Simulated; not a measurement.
# K2ScB2W: a trial structure relaxed, part 2 of 3

The task: take a trial cell of K2ScB2W to zero force and stress.

DFT PBE, scalar-relativistic, plane waves, PAW. The steps go on from the part before.

## (3) Rough relaxation on the coarse mesh

input.yaml, as its differences from that of step 2:

```diff
@@ -25 +25,6 @@
   eigenvalues: true
+relax:
+  adjacent_minimum: "off"
+  f_tol: 0.04
+  max_steps: 70
+  cell: { stress_tol: 0.4 }
```

On the command line:

```bash
> dft run input.yaml --threads 1 --pin off --max-ram 2560MiB --backend cpu --events-out ev --progress --plain --runs-dir out
```

The log of the run:

```text
Warning: RAYON_NUM_THREADS=1 ignored (pool sized by the plan → 1); use --threads N
Engine: dft, x86_64-unknown-linux-gnu
Pseudopotentials: kind: paw
Pseudopotential: K, paw, valence charge 9, recommended cutoff 420 eV (normal), K.paw
Pseudopotential: Sc, paw, valence charge 11, recommended cutoff 420 eV (normal), Sc.paw
Pseudopotential: B, paw, valence charge 3, recommended cutoff 420 eV (normal), B.paw
Pseudopotential: W, paw, valence charge 14, recommended cutoff 420 eV (normal), W.paw
Functional definition: PBE
  parameter kappa = 0.804
  parameter beta = 0.06672455060314922
  exchange = pbe_x(kappa = kappa, mu = beta*pi^2/3)
  correlation = pbe_c(beta = beta)
Crystal: 6 atoms, lattice volume = 192.651 Å³
Basis set: ecut = 420 eV, 3799 PW (Γ), exchange–correlation on 50×50×240 points (8 copies of the dense FFT grid, shifted against one another)
Bands: 31, of which v1, the nominal top of the filled ones, is band 25 counted from 1 (24 counted from 0)
Symmetry: 6 space group operations
Space group: P3m1 (ITA 156), of the structure as read, at distance tolerance 5.8e-5 Å
k-points: 7 of 36 (time reversal used)
Non-local potential: K, projectors of the file, l = 0: 3, l = 1: 2, l = 2: 2
Non-local potential: Sc, projectors of the file, l = 0: 3, l = 1: 2, l = 2: 3, l = 3: 1
Non-local potential: B, projectors of the file, l = 0: 2, l = 1: 2, l = 2: 1
Non-local potential: W, projectors of the file, l = 0: 3, l = 1: 2, l = 2: 2, l = 3: 1
PAW form: soft (Blöchl's): semilocal exchange-correlation on the pseudo side does not see the compensation charge
PAW one-centre angular grid: K, 110 points (default); XC on 64 Gauss nodes
PAW one-centre angular grid: Sc, 590 points (default); XC on 64 Gauss nodes
PAW one-centre angular grid: B, 110 points (default); XC on 64 Gauss nodes
PAW one-centre angular grid: W, 590 points (default); XC on 64 Gauss nodes
Initial density: superposition of atomic densities (neutral atoms: chi_scale 0, normalization atom), corrected by the library's trained network
Initial wavefunctions: pseudopotential atomic-orbital guess
Functional: x = pbe(κ = 0.804, μ = 0.2195149727645171), c = pbe(β = 0.06672455060314922)
SCF iter   1: F=—  HF=-15893.666293 eV  |F-HF|=—  |Δ(HF+E_count)|=         —  Δρ=5.79e-3  dr2=8.47e-2  ethr=1.77e-3  ⟨swp⟩=6.0  Hψ=879  notcnv=0
preconditioner: auto → Kerker (q_TF=auto, 2.172 Å⁻¹)  [metal: Δε(μ)=0.015 eV  Ē_g=2.623 eV  σ=0.100 eV  W_gap=0.09  n_scr=40 (ndim 8)  ℏωp=11.0 eV  f_vac=0.000  D(μ)=14.46/eV (n_scr^D=162)]
SCF iter   2: F=—  HF=-15893.663571 eV  |F-HF|=—  |Δ(HF+E_count)|=   2.72e-3  Δρ=3.00e-3  dr2=3.27e-2  ethr=1.73e-4  ⟨swp⟩=1.7  Hψ=293  notcnv=0  defer=1
SCF iter   3: F=—  HF=-15893.663282 eV  |F-HF|=—  |Δ(HF+E_count)|=   2.89e-4  Δρ=1.23e-3  dr2=1.71e-2  ethr=6.68e-5  ⟨swp⟩=1.9  Hψ=227  notcnv=0  defer=1
SCF iter   4: F=—  HF=-15893.662795 eV  |F-HF|=—  |Δ(HF+E_count)|=   4.86e-4  Δρ=5.67e-4  dr2=3.72e-3  ethr=3.50e-5  ⟨swp⟩=1.0  Hψ=215  notcnv=0  defer=1
SCF iter   5: F=—  HF=-15893.662473 eV  |F-HF|=—  |Δ(HF+E_count)|=   3.23e-4  Δρ=2.07e-4  dr2=3.00e-4  ethr=7.60e-6  ⟨swp⟩=2.0  Hψ=238  notcnv=0  defer=1
SCF iter   6: F=—  HF=-15893.662478 eV  |F-HF|=—  |Δ(HF+E_count)|=   4.87e-6  Δρ=7.75e-5  dr2=2.00e-5  ethr=6.12e-7  ⟨swp⟩=2.0  Hψ=263  notcnv=0  defer=1
SCF iter   7: F=—  HF=-15893.662514 eV  |F-HF|=—  |Δ(HF+E_count)|=   3.63e-5  Δρ=3.01e-5  dr2=8.77e-6  ethr=4.07e-8  ⟨swp⟩=2.0  Hψ=282  notcnv=0  defer=1
SCF iter   8: F=—  HF=-15893.662514 eV  |F-HF|=—  |Δ(HF+E_count)|=   5.66e-7  Δρ=1.36e-5  dr2=2.24e-6  ethr=1.79e-8  ⟨swp⟩=1.4  Hψ=218  notcnv=0  defer=1
SCF iter   9: F=—  HF=-15893.662514 eV  |F-HF|=—  |Δ(HF+E_count)|=   1.26e-9  Δρ=4.02e-6  dr2=2.40e-7  ethr=4.56e-9  ⟨swp⟩=1.0  Hψ=215  notcnv=0  defer=1
SCF iter  10: F=-15893.662514 eV  HF=-15893.662514 eV  |F-HF|=4.44e-8  |Δ(HF+E_count)|=   2.38e-9  Δρ=1.75e-6  dr2=5.20e-8  ethr=2.04e-10  ⟨swp⟩=7.0  Hψ=795  notcnv=0
SCF 1 converged in 10 iterations: F = -15893.662514 eV  dr2 = 5.20e-8
relax step   1: F+E_penalty+E_count = -15893.66251434 eV  Δ(F+E_penalty+E_count) = +0.000e0 eV  max|allowed force component| = 2.661e0 eV/Å  Δτ_max = 0.0000 Å  P = -9.912 GPa  Ω = 192.651 Å³  (10 SCF iters, dr2 threshold 1.00e-7 eV, accepted)
Crystal: 6 atoms, lattice volume = 178.493 Å³
Basis set: ecut = 420 eV, 3437 PW (Γ), exchange–correlation on 50×50×240 points (8 copies of the dense FFT grid, shifted against one another)
Initial density: handed on by an earlier stage of this run
Initial wavefunctions: those handed on with the density
SCF iter   1: F=—  HF=-15898.498497 eV  |F-HF|=—  |Δ(HF+E_count)|=         —  Δρ=9.19e-2  dr2=2.82e2  ethr=3.10e-3  ⟨swp⟩=7.6  Hψ=883  notcnv=0
preconditioner: auto → Resta (q_TF=auto, 2.199 Å⁻¹)  ε∞=18.5  [insulator: Δε(μ)=0.126 eV  Ē_g=2.741 eV  σ=0.100 eV  W_gap=0.55  n_scr=40 (ndim 8)  ℏωp=11.5 eV  f_vac=0.000  D(μ)=9.25/eV (n_scr^D=80)  ε∞_Penn≈18.5]
SCF iter   2: F=—  HF=-15895.954001 eV  |F-HF|=—  |Δ(HF+E_count)|=    2.54e0  Δρ=2.27e-2  dr2=2.43e1  ethr=3.10e-3  ⟨swp⟩=3.3  Hψ=412  notcnv=0  defer=5
preconditioner: auto → Kerker (q_TF=auto, 2.199 Å⁻¹)  [metal: Δε(μ)=0.076 eV  Ē_g=2.972 eV  σ=0.100 eV  W_gap=0.41  n_scr=40 (ndim 8)  ℏωp=11.5 eV  f_vac=0.000  D(μ)=8.82/eV (n_scr^D=80)]
SCF iter   3: F=—  HF=-15895.592015 eV  |F-HF|=—  |Δ(HF+E_count)|=   3.62e-1  Δρ=9.79e-3  dr2=1.91e0  ethr=3.10e-3  ⟨swp⟩=2.1  Hψ=303  notcnv=0  defer=3
SCF iter   4: F=—  HF=-15895.570317 eV  |F-HF|=—  |Δ(HF+E_count)|=   2.17e-2  Δρ=1.01e-2  dr2=3.06e0  ethr=3.10e-3  ⟨swp⟩=2.0  Hψ=235  notcnv=0  defer=3
SCF iter   5: F=—  HF=-15895.546380 eV  |F-HF|=—  |Δ(HF+E_count)|=   2.39e-2  Δρ=2.70e-3  dr2=8.30e-2  ethr=3.10e-3  ⟨swp⟩=1.3  Hψ=266  notcnv=0  defer=2
SCF iter   6: F=—  HF=-15895.545427 eV  |F-HF|=—  |Δ(HF+E_count)|=   9.53e-4  Δρ=1.51e-3  dr2=2.49e-2  ethr=1.69e-4  ⟨swp⟩=1.0  Hψ=223  notcnv=0  defer=1
SCF iter   7: F=—  HF=-15895.545064 eV  |F-HF|=—  |Δ(HF+E_count)|=   3.63e-4  Δρ=4.49e-4  dr2=1.86e-3  ethr=5.09e-5  ⟨swp⟩=1.1  Hψ=217  notcnv=0  defer=1
SCF iter   8: F=—  HF=-15895.545065 eV  |F-HF|=—  |Δ(HF+E_count)|=   1.78e-6  Δρ=1.92e-4  dr2=6.90e-4  ethr=3.80e-6  ⟨swp⟩=1.4  Hψ=218  notcnv=0  defer=1
SCF iter   9: F=—  HF=-15895.545065 eV  |F-HF|=—  |Δ(HF+E_count)|=   4.06e-7  Δρ=3.21e-5  dr2=1.65e-5  ethr=1.41e-6  ⟨swp⟩=1.0  Hψ=215  notcnv=0  defer=1
SCF iter  10: F=—  HF=-15895.545109 eV  |F-HF|=—  |Δ(HF+E_count)|=   4.38e-5  Δρ=1.65e-5  dr2=1.58e-6  ethr=3.37e-8  ⟨swp⟩=2.0  Hψ=235  notcnv=0  defer=1
SCF iter  11: F=—  HF=-15895.545109 eV  |F-HF|=—  |Δ(HF+E_count)|=   1.10e-8  Δρ=7.75e-6  dr2=1.10e-6  ethr=1.22e-9  ⟨swp⟩=9.0  Hψ=932  notcnv=0
SCF iter  12: F=-15895.545109 eV  HF=-15895.545109 eV  |F-HF|=9.40e-9  |Δ(HF+E_count)|=   5.89e-9  Δρ=1.97e-6  dr2=1.77e-8  ethr=1.22e-9  ⟨swp⟩=2.6  Hψ=637  notcnv=0
SCF 2 converged in 12 iterations: F = -15895.545109 eV  dr2 = 1.77e-8
relax step   2: F+E_penalty+E_count = -15895.54510883 eV  Δ(F+E_penalty+E_count) = -1.883e0 eV  max|allowed force component| = 3.830e0 eV/Å  Δτ_max = 0.1950 Å  P = -10.543 GPa  Ω = 178.493 Å³  energy of the carried Pulay correction = +1.891e-3 eV  (12 SCF iters, dr2 threshold 6.00e-7 eV, accepted)
Crystal: 6 atoms, lattice volume = 168.527 Å³
Basis set: ecut = 420 eV, 3287 PW (Γ), exchange–correlation on 50×50×240 points (8 copies of the dense FFT grid, shifted against one another)
SCF iter   1: F=—  HF=-15899.211921 eV  |F-HF|=—  |Δ(HF+E_count)|=         —  Δρ=6.91e-2  dr2=1.62e2  ethr=3.10e-3  ⟨swp⟩=8.0  Hψ=948  notcnv=0
preconditioner: auto → Kerker (q_TF=auto, 2.221 Å⁻¹)  [metal: Δε(μ)=0.026 eV  Ē_g=2.955 eV  σ=0.100 eV  W_gap=0.14  n_scr=40 (ndim 8)  ℏωp=11.8 eV  f_vac=0.000  D(μ)=10.25/eV (n_scr^D=94)]
SCF iter   2: F=—  HF=-15897.740129 eV  |F-HF|=—  |Δ(HF+E_count)|=    1.47e0  Δρ=2.57e-2  dr2=2.09e1  ethr=3.10e-3  ⟨swp⟩=2.0  Hψ=311  notcnv=0  defer=2
SCF iter   3: F=—  HF=-15897.447660 eV  |F-HF|=—  |Δ(HF+E_count)|=   2.92e-1  Δρ=8.59e-3  dr2=8.66e-1  ethr=3.10e-3  ⟨swp⟩=1.6  Hψ=225  notcnv=0  defer=2
SCF iter   4: F=—  HF=-15897.407121 eV  |F-HF|=—  |Δ(HF+E_count)|=   4.05e-2  Δρ=3.91e-3  dr2=1.60e-1  ethr=1.77e-3  ⟨swp⟩=2.1  Hψ=311  notcnv=0  defer=4
SCF iter   5: F=—  HF=-15897.403980 eV  |F-HF|=—  |Δ(HF+E_count)|=   3.14e-3  Δρ=1.44e-3  dr2=9.44e-3  ethr=3.27e-4  ⟨swp⟩=1.0  Hψ=212  notcnv=0  defer=5
SCF iter   6: F=—  HF=-15897.403374 eV  |F-HF|=—  |Δ(HF+E_count)|=   6.06e-4  Δρ=4.33e-4  dr2=2.85e-3  ethr=1.93e-5  ⟨swp⟩=2.0  Hψ=259  notcnv=0  defer=5
SCF iter   7: F=—  HF=-15897.403248 eV  |F-HF|=—  |Δ(HF+E_count)|=   1.26e-4  Δρ=2.23e-4  dr2=2.54e-4  ethr=5.82e-6  ⟨swp⟩=1.1  Hψ=213  notcnv=0  defer=5
SCF iter   8: F=—  HF=-15897.403271 eV  |F-HF|=—  |Δ(HF+E_count)|=   2.30e-5  Δρ=1.18e-4  dr2=1.85e-4  ethr=5.19e-7  ⟨swp⟩=2.0  Hψ=237  notcnv=0  defer=5
SCF iter   9: F=—  HF=-15897.403266 eV  |F-HF|=—  |Δ(HF+E_count)|=   4.49e-6  Δρ=3.58e-5  dr2=9.32e-6  ethr=3.78e-7  ⟨swp⟩=1.0  Hψ=213  notcnv=0  defer=5
SCF iter  10: F=—  HF=-15897.403266 eV  |F-HF|=—  |Δ(HF+E_count)|=   2.29e-7  Δρ=9.47e-6  dr2=7.99e-7  ethr=1.90e-8  ⟨swp⟩=1.9  Hψ=225  notcnv=0  defer=5
SCF iter  11: F=-15897.403266 eV  HF=-15897.403266 eV  |F-HF|=9.38e-8  |Δ(HF+E_count)|=   1.12e-8  Δρ=3.39e-6  dr2=1.11e-7  ethr=1.22e-9  ⟨swp⟩=9.4  Hψ=836  notcnv=0
SCF 3 converged in 11 iterations: F = -15897.403266 eV  dr2 = 1.11e-7
relax step   3: F+E_penalty+E_count = -15897.40326576 eV  Δ(F+E_penalty+E_count) = -1.858e0 eV  max|allowed force component| = 4.141e0 eV/Å  Δτ_max = 0.1950 Å  P = -10.148 GPa  Ω = 168.527 Å³  energy of the carried Pulay correction = +3.312e-3 eV  (11 SCF iters, dr2 threshold 6.00e-7 eV, accepted)
[... from here on, the SCF cycles and remarks between the steps are left out ...]
relax step   4: F+E_penalty+E_count = -15898.98195582 eV  Δ(F+E_penalty+E_count) = -1.579e0 eV  max|allowed force component| = 3.031e0 eV/Å  Δτ_max = 0.1949 Å  P = -8.308 GPa  Ω = 159.685 Å³  energy of the carried Pulay correction = +4.640e-3 eV  (11 SCF iters, dr2 threshold 6.00e-7 eV, accepted)
relax step   5: F+E_penalty+E_count = -15900.23717762 eV  Δ(F+E_penalty+E_count) = -1.255e0 eV  max|allowed force component| = 2.440e0 eV/Å  Δτ_max = 0.1948 Å  P = -5.409 GPa  Ω = 150.097 Å³  energy of the carried Pulay correction = +6.158e-3 eV  (12 SCF iters, dr2 threshold 6.00e-7 eV, accepted)
relax step   6: F+E_penalty+E_count = -15901.20263057 eV  Δ(F+E_penalty+E_count) = -9.655e-1 eV  max|allowed force component| = 2.540e0 eV/Å  Δτ_max = 0.1961 Å  P = -4.598 GPa  Ω = 144.487 Å³  energy of the carried Pulay correction = +7.086e-3 eV  (10 SCF iters, dr2 threshold 6.00e-7 eV, accepted)
relax step   7: F+E_penalty+E_count = -15902.17823268 eV  Δ(F+E_penalty+E_count) = -9.756e-1 eV  max|allowed force component| = 2.542e0 eV/Å  Δτ_max = 0.1961 Å  P = -4.056 GPa  Ω = 139.436 Å³  energy of the carried Pulay correction = +7.949e-3 eV  (9 SCF iters, dr2 threshold 6.00e-7 eV, accepted)
relax step   8: F+E_penalty+E_count = -15903.26195148 eV  Δ(F+E_penalty+E_count) = -1.084e0 eV  max|allowed force component| = 2.535e0 eV/Å  Δτ_max = 0.1939 Å  P = -4.057 GPa  Ω = 134.359 Å³  energy of the carried Pulay correction = +8.843e-3 eV  (9 SCF iters, dr2 threshold 6.00e-7 eV, accepted)
relax step   9: F+E_penalty+E_count = -15904.14950630 eV  Δ(F+E_penalty+E_count) = -8.876e-1 eV  max|allowed force component| = 1.846e0 eV/Å  Δτ_max = 0.1961 Å  P = -2.897 GPa  Ω = 129.503 Å³  energy of the carried Pulay correction = +9.724e-3 eV  (8 SCF iters, dr2 threshold 6.00e-7 eV, accepted)
relax step  10: F+E_penalty+E_count = -15904.60665735 eV  Δ(F+E_penalty+E_count) = -4.572e-1 eV  max|allowed force component| = 7.048e-1 eV/Å  Δτ_max = 0.1944 Å  P = -1.407 GPa  Ω = 124.632 Å³  energy of the carried Pulay correction = +1.064e-2 eV  (9 SCF iters, dr2 threshold 6.00e-7 eV, accepted)
relax step  11: F+E_penalty+E_count = -15904.81957379 eV  Δ(F+E_penalty+E_count) = -2.129e-1 eV  max|allowed force component| = 4.211e-1 eV/Å  Δτ_max = 0.1956 Å  P = -0.957 GPa  Ω = 120.886 Å³  energy of the carried Pulay correction = +1.135e-2 eV  (8 SCF iters, dr2 threshold 6.00e-7 eV, accepted)
relax step  12: F+E_penalty+E_count = -15904.74731254 eV  Δ(F+E_penalty+E_count) = +7.226e-2 eV  max|allowed force component| = 1.590e0 eV/Å  Δτ_max = 0.1801 Å  P = +0.329 GPa  Ω = 114.929 Å³  energy of the carried Pulay correction = +1.253e-2 eV  (13 SCF iters, dr2 threshold 6.00e-7 eV, rejected (line search))
relax step  13: F+E_penalty+E_count = -15904.87680491 eV  Δ(F+E_penalty+E_count) = -5.723e-2 eV  max|allowed force component| = 5.325e-1 eV/Å  Δτ_max = 0.0891 Å  P = +0.709 GPa  Ω = 117.673 Å³  energy of the carried Pulay correction = +1.199e-2 eV  (10 SCF iters, accepted)
relax step  14: F+E_penalty+E_count = -15904.88777448 eV  Δ(F+E_penalty+E_count) = -1.097e-2 eV  max|allowed force component| = 7.053e-2 eV/Å  Δτ_max = 0.0381 Å  P = -0.027 GPa  Ω = 117.538 Å³  energy of the carried Pulay correction = +1.201e-2 eV  (10 SCF iters, dr2 threshold 6.00e-7 eV, accepted)
relax step  15: F+E_penalty+E_count = -15904.88802815 eV  Δ(F+E_penalty+E_count) = -2.537e-4 eV  max|allowed force component| = 6.975e-3 eV/Å  Δτ_max = 0.0089 Å  P = +0.003 GPa  Ω = 117.613 Å³  energy of the carried Pulay correction = +1.200e-2 eV  (7 SCF iters, dr2 threshold 3.11e-7 eV, accepted)
Basis set: ecut = 420 eV, 2315 PW (Γ), exchange–correlation on 48×48×192 points (8 copies of the dense FFT grid, shifted against one another)
Initial wavefunctions: pseudopotential atomic-orbital guess (no wavefunctions were taken with the density)
iter 1 solved again at ethr=3.92e-6 eV; its pass at ethr=3.10e-3 eV (dr2=1.92e-3 eV) is discarded
SCF iter   1: F=—  HF=-15904.882800 eV  |F-HF|=—  |Δ(HF+E_count)|=         —  Δρ=3.00e-4  dr2=1.28e-5  ethr=3.92e-6  ⟨swp⟩=2.3  Hψ=1460  notcnv=0
eigensolver tolerance schedule: the retry pair's looser diagonalisation over-reported the residual by 149.52 of it (diagonalisation noise at 0.23 of the residual, at the tolerance the schedule requests for it); recorded, not acted on — ethr = c·dr2/N_el stays at c = 1.0e-1
preconditioner: auto → none  [insulator: Δε(μ)=0.113 eV  Ē_g=10.040 eV  σ=0.100 eV  W_gap=0.55  n_scr=16 (ndim 8)  ℏωp=18.4 eV  f_vac=0.000  D(μ)=4.38/eV (n_scr^D=40)  ε∞_Penn≈4.4]
SCF iter   2: F=—  HF=-15904.882812 eV  |F-HF|=—  |Δ(HF+E_count)|=   1.23e-5  Δρ=1.49e-4  dr2=3.37e-6  ethr=2.60e-8  ⟨swp⟩=2.6  Hψ=347  notcnv=0
SCF iter   3: F=—  HF=-15904.882826 eV  |F-HF|=—  |Δ(HF+E_count)|=   1.39e-5  Δρ=3.73e-5  dr2=3.42e-5  ethr=6.88e-9  ⟨swp⟩=2.0  Hψ=377  notcnv=0  recentre
SCF iter   4: F=—  HF=-15904.882825 eV  |F-HF|=—  |Δ(HF+E_count)|=   1.22e-6  Δρ=2.52e-5  dr2=1.27e-5  ethr=6.88e-9  ⟨swp⟩=2.0  Hψ=266  notcnv=0
SCF iter   5: F=—  HF=-15904.882824 eV  |F-HF|=—  |Δ(HF+E_count)|=   6.32e-7  Δρ=9.48e-6  dr2=1.61e-7  ethr=6.88e-9  ⟨swp⟩=2.0  Hψ=240  notcnv=0
SCF iter   6: F=—  HF=-15904.882824 eV  |F-HF|=—  |Δ(HF+E_count)|=   9.46e-9  Δρ=5.03e-6  dr2=1.14e-7  ethr=3.29e-10  ⟨swp⟩=1.1  Hψ=218  notcnv=0
SCF iter   7: F=—  HF=-15904.882824 eV  |F-HF|=—  |Δ(HF+E_count)|=   2.07e-9  Δρ=3.16e-6  dr2=7.78e-8  ethr=2.33e-10  ⟨swp⟩=1.0  Hψ=217  notcnv=0
SCF iter   8: F=-15904.882824 eV  HF=-15904.882824 eV  |F-HF|=1.31e-9  |Δ(HF+E_count)|=  9.22e-10  Δρ=5.01e-7  dr2=1.40e-9  ethr=7.84e-12  ⟨swp⟩=3.4  Hψ=744  notcnv=0
SCF 16 converged in 8 iterations: F = -15904.882824 eV  dr2 = 1.40e-9
relax step  16: F+E_penalty+E_count = -15904.88282450 eV  Δ(F+E_penalty+E_count) = +5.204e-3 eV  max|allowed force component| = 6.885e-3 eV/Å  Δτ_max = 0.0000 Å  P = -0.021 GPa  Ω = 117.613 Å³  stress off target by 2.67e-2 GPa  SCF on the basis re-selected at this cell (its energy is not comparable with the rows above)  (8 SCF iters)
basis re-selected at this cell: Δ(F+E_penalty+E_count) = +5.204e-3 eV, ΔP = -0.024 GPa vs the last step (what re-selecting the basis moved, of the pressure what is left beyond the Pulay correction that the steps carried, after the strain that the cell walked since its last selection, with what the two solves' SCF thresholds leave and, on support functions, any second-order correction that the steps lacked; it is no measure of the basis error at this ecutwfc). The dense FFT grid was sized anew with the basis: this SCF ran on 24×24×96 points, the steps before it on 25×25×120, so part of this shift can come from that change (see relax.cell in the input reference). This SCF's stress stands 2.67e-2 GPa from its target on what of the cell is left free (relax.cell.stress_tol is 4.00e-1 GPa) and its largest allowed force component is 6.88e-3 eV/Å (relax.f_tol is 4.00e-2 eV/Å): within both
SCF converged after 8 iterations
Free energy (F): -15904.882824 eV
Harris-Foulkes:  -15904.882824 eV  (|F-HF|=1.31e-9)
Internal energy: -15904.860907 eV  (E = F + TS)
E sigma→0 (E₀):  -15904.871866 eV
Entropy (-TS):   -0.021917 eV (-3.653 meV/atom)
Fermi energy:    9.699629 eV
--- Per-component energies (eV) ---
  E_band       = -552.211857
  E_kinetic    = 1314.359971
  E_local      = -4081.369625  (includes V_loc(G=0)·N_el)
  E_nonlocal   = 134.146580
  E_hartree    = 1578.885702
  E_xc         = -704.070339
  E_vxc        = -771.782651  (∫ρ·V_xc dr)
  E_paw        = -11239.498555  (= ΣΔE_a)
  E_vpaw       = -305.335764  (= ΣTr[D̂ρ^β])
  E_aug_tail   = -0.000062  (compensation charges beyond the density's cutoff)
  E_ewald      = -2907.314580
  E_smearing   = -0.021917  (= −TS)
  E_closure    = -0.000000  (closes the sum)
  Σ components = -15904.882824   (vs F -15904.882824, Δ=0.00e0)
--- Forces (eV/Å), atoms counted from 1 ---
  atom   1  K      0.00000000    -0.00000000    -0.00152484
  atom   2  K     -0.00000000     0.00000000    -0.00005047
  atom   3  Sc     0.00000000    -0.00000000     0.00689061
  atom   4  B      0.00000000    -0.00000000     0.00040094
  atom   5  B     -0.00000000     0.00000000     0.00058176
  atom   6  W     -0.00000000     0.00000000    -0.00626384
  max |Σ_I F_I| component: 3.42e-5 eV/Å
--- Stress (GPa, compression-positive) ---
       -0.026685       0.000000       0.000000
        0.000000      -0.026685       0.000000
        0.000000       0.000000      -0.009762
  P = ⅓ Tr σ = -0.0210 GPa (-0.210 kbar)
--- Band table (eV; the first three rows and the last of 7) ---
  k-point 0: bands = ["-64.6742", "-39.8980", "-28.9700", "-28.6612", "-28.6612", "-22.7742", "-22.5898", "-18.4812", "-18.2898", "-18.2898", "-6.0393", "-5.9869", "-5.3880", "-5.3880", "-5.1962", "-5.1962", "-2.6914", "3.1504", "5.6415", "7.0548", "7.0548", "7.4150", "8.0875", "8.9839", "9.5218", "9.8823", "9.8823", "11.2517", "11.3191", "11.3191", "11.4720"]
  k-point 1: bands = ["-64.6683", "-39.8791", "-28.9545", "-28.7643", "-28.6858", "-22.6875", "-22.5026", "-18.4622", "-18.4174", "-18.3187", "-5.9432", "-5.8802", "-5.8744", "-5.6934", "-5.4889", "-5.2977", "-2.2471", "3.8340", "5.5536", "6.3303", "6.7720", "7.4991", "8.4176", "8.9657", "9.4202", "9.7811", "9.8624", "10.8308", "11.5568", "11.7886", "11.8246"]
  k-point 2: bands = ["-64.6564", "-39.8410", "-28.9700", "-28.9192", "-28.7347", "-22.5073", "-22.3215", "-18.6660", "-18.4240", "-18.3761", "-6.7716", "-6.5975", "-5.7466", "-5.6832", "-5.6324", "-5.4931", "-1.0629", "3.0473", "5.2983", "5.9886", "7.6321", "7.9087", "8.0266", "9.1793", "9.6683", "9.9094", "11.0207", "11.0536", "11.3659", "11.7738", "12.4667"]
  k-point 6: bands = ["-64.6474", "-39.8122", "-28.9459", "-28.9457", "-28.8975", "-22.3672", "-22.1806", "-18.6365", "-18.6365", "-18.3953", "-6.6605", "-6.6567", "-6.4811", "-6.4787", "-5.5961", "-5.4535", "1.3008", "1.3020", "3.4265", "7.5452", "7.5504", "8.7058", "8.7698", "9.9081", "9.9243", "10.4025", "10.4577", "10.5168", "11.2655", "12.7623", "12.9606"]
--- Relaxed structure (15 steps of the walk, 14 accepted, 1 SCFs on fresh bases) ---
  F+E_penalty+E_count = -15904.88282450 eV   max|allowed force component| = 6.885e-3 eV/Å   (the final SCF, on the basis selected at the relaxed cell)
  cell:  # Å, volume = 117.6131 Å³
    - [3.0922608264282414, -4.932030507047029e-34, 6.576040676062704e-34]
    - [-1.5461304132141207, 2.6779764308143195, 4.5426297994300334e-34]
    - [2.8937301368203615e-33, 3.9788789381279984e-33, 14.202765299325794]
  atoms:
    - { symbol: K, position: [-3.2912660720804776e-34, -5.513222717175513e-34, -0.05061077322756961] }
    - { symbol: K, position: [0.6666666666666666, 0.33333333333333337, 0.44394235822920464] }
    - { symbol: Sc, position: [0.33333333333333337, 0.6666666666666667, 0.19792294516921174] }
    - { symbol: B, position: [0.33333333333333337, 0.6666666666666667, 0.7735715659699989] }
    - { symbol: B, position: [0.6666666666666666, 0.33333333333333337, 0.7736266358232663] }
    - { symbol: W, position: [1.3913136074619778e-33, 1.9346399716634074e-33, 0.6654308180358879] }
```

It took 93 s on 1 thread of Intel Xeon at 2.70GHz, shared host; peak memory 0.45 GiB.

Step by step:

| step | E - E(step 1) (eV/cell) | largest force component (eV/Å) | pressure (GPa) | volume (Å³) |
| --- | --- | --- | --- | --- |
| 1 | 0.0000 | 2.6608 | -9.91 | 192.65 |
| 2 | -1.8826 | 3.8298 | -10.54 | 178.49 |
| 3 | -3.7408 | 4.1412 | -10.15 | 168.53 |
| 4 | -5.3194 | 3.0309 | -8.31 | 159.68 |
| 5 | -6.5747 | 2.4398 | -5.41 | 150.10 |
| 6 | -7.5401 | 2.5396 | -4.60 | 144.49 |
| 7 | -8.5157 | 2.5418 | -4.06 | 139.44 |
| 8 | -9.5994 | 2.5345 | -4.06 | 134.36 |
| 9 | -10.4870 | 1.8458 | -2.90 | 129.50 |
| 10 | -10.9441 | 0.7048 | -1.41 | 124.63 |
| 11 | -11.1571 | 0.4211 | -0.96 | 120.89 |
| 12 | -11.0848 | 1.5900 | 0.33 | 114.93 |
| 13 | -11.2143 | 0.5325 | 0.71 | 117.67 |
| 14 | -11.2253 | 0.0705 | -0.03 | 117.54 |
| 15 | -11.2255 | 0.0070 | 0.00 | 117.61 |
| 16 | -11.2203 | 0.0069 | -0.02 | 117.61 |

Step 1 is the start. Step 16 repeats the geometry before it on a plane-wave basis chosen anew for that cell, so its energy need not be comparable with the rows above. Step 12 was tried and not accepted.

|  | before | after | change |
| --- | --- | --- | --- |
| a (Å) | 3.698 | 3.092 | -16.4 % |
| b (Å) | 3.698 | 3.092 | -16.4 % |
| c (Å) | 16.271 | 14.203 | -12.7 % |
| volume (Å³/atom) | 32.11 | 19.60 | -39.0 % |
| shortest distance (Å) | 2.948 | 1.785 | -39.4 % |
| space group (0.01 Å) | P3m1 | P3m1 | same |

The run keeps the 6 symmetry operations of the start, so it could not have lowered the symmetry.

(Continued in part 3 of 3.)
